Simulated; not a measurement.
# KTaH6: one candidate of a structure search

Where does this trial cell of KTaH6 go when cell and atoms are let free?

Method: DFT PBE, scalar-relativistic, plane waves, PAW.

### 1 The structure to begin with

The structure is tetragonal, space group P4/mmm (No. 123). The conventional cell has a = 4.188 Å, b = 4.188 Å, c = 8.376 Å, α = 90.00°, β = 90.00°, γ = 90.00°. K (site symmetry 4/mmm) is surrounded by 6 H at 2.09 Å. Ta (site symmetry 4/mmm) is surrounded by 6 H at 2.09 Å. H (site symmetry mmm) has 2 K at 2.09 Å as nearest neighbours. Around H (site symmetry mmm) lie 2 Ta at 2.09 Å. H (site symmetry 4mm) has 1 K at 2.09 Å and 1 Ta at 2.09 Å as nearest neighbours.

Structure file:

```
CELL_PARAMETERS angstrom
4.18800 0.00000 0.00000
0.00000 4.18800 0.00000
0.00000 0.00000 8.37600
ATOMIC_POSITIONS crystal
K 0.00000 0.00000 0.00000
Ta 0.00000 0.00000 0.50000
H 0.50000 0.00000 0.00000
H 0.50000 0.00000 0.50000
H 0.00000 0.50000 0.00000
H 0.00000 0.50000 0.50000
H 0.00000 0.00000 0.25000
H 0.00000 0.00000 0.75000
```

A structure generator made this guess: ordered mixture on the cation sites of rhenium trioxide (P4/mmm, No. 123). Its size is a rough estimate.

### 2 A first look at the guess

Contents of input.yaml:

```yaml
crystal:
  lattice:
    - [4.18799804, 0.0, 0.0]
    - [0.0, 4.18799804, 0.0]
    - [0.0, 0.0, 8.37599608]
  atoms:
    - { symbol: K, position: [0.0, 0.0, 0.0] }
    - { symbol: Ta, position: [0.0, 0.0, 0.5] }
    - { symbol: H, position: [0.5, 0.0, 0.0] }
    - { symbol: H, position: [0.5, 0.0, 0.5] }
    - { symbol: H, position: [0.0, 0.5, 0.0] }
    - { symbol: H, position: [0.0, 0.5, 0.5] }
    - { symbol: H, position: [0.0, 0.0, 0.25] }
    - { symbol: H, position: [0.0, 0.0, 0.75] }
basis:
  ecutwfc: 420
kpoints:
  mp_grid: { grid: [4, 4, 2] }
hamiltonian:
  xc: pbe
scf:
  occupations: { method: gaussian, width: 0.1 }
  lower_state_search: "off"
output:
  forces: true
  stress: true
  eigenvalues: true
```

Command:

```console
> dft run input.yaml --threads 1 --pin off --max-ram 2048MiB --backend cpu --events-out ev --progress --plain --runs-dir out
```

Standard output, cut to the lines that bear on the results:

```text
Warning: RAYON_NUM_THREADS=1 ignored (pool sized by the plan → 1); use --threads N
[...]
Pseudopotentials: kind: paw
Pseudopotential: K, paw, valence charge 9, recommended cutoff 420 eV (normal), K.paw
Pseudopotential: Ta, paw, valence charge 13, recommended cutoff 420 eV (normal), Ta.paw
Pseudopotential: H, paw, valence charge 1, recommended cutoff 420 eV (normal), H.paw
Functional definition: PBE
[...]
Crystal: 8 atoms, lattice volume = 146.909 Å³
Basis set: ecut = 420 eV, 2787 PW (Γ), exchange–correlation on 60×60×120 points (8 copies of the dense FFT grid, shifted against one another)
Bands: 22, of which v1, the nominal top of the filled ones, is band 14 counted from 1 (13 counted from 0)
Symmetry: 16 space group operations
[...]
Fermi energy:    0.432073 eV
[...]
--- Forces (eV/Å), atoms counted from 1 ---
  atom   1  K     -0.00000000     0.00000000     0.00000000
  atom   2  Ta    -0.00000000     0.00000000     0.00000000
  atom   3  H     -0.00000000     0.00000000     0.00000000
  atom   4  H     -0.00000000    -0.00000000     0.00000000
  atom   5  H      0.00000000     0.00000000     0.00000000
  atom   6  H      0.00000000     0.00000000     0.00000000
  atom   7  H      0.00000000     0.00000000     2.82060837
  atom   8  H      0.00000000     0.00000000    -2.82060837
[...]
--- Stress (GPa, compression-positive) ---
       -3.932005       0.000000       0.000000
        0.000000      -3.932005       0.000000
        0.000000       0.000000      -3.530036
  P = ⅓ Tr σ = -3.7980 GPa (-37.980 kbar)
--- Band table (eV; the first three rows and the last of 12) ---
[... band rows left out ...]
[...]
```

Run time: 2.6 s. Hardware: 1 thread of Arm Neoverse V2, shared host; peak memory 0.36 GiB.

Read-out: pressure -3.8 GPa, largest force 2.82 eV/Å, gap on this mesh none (metal). A cheap, loose relaxation comes first.

(Continued in part 2 of 3.)
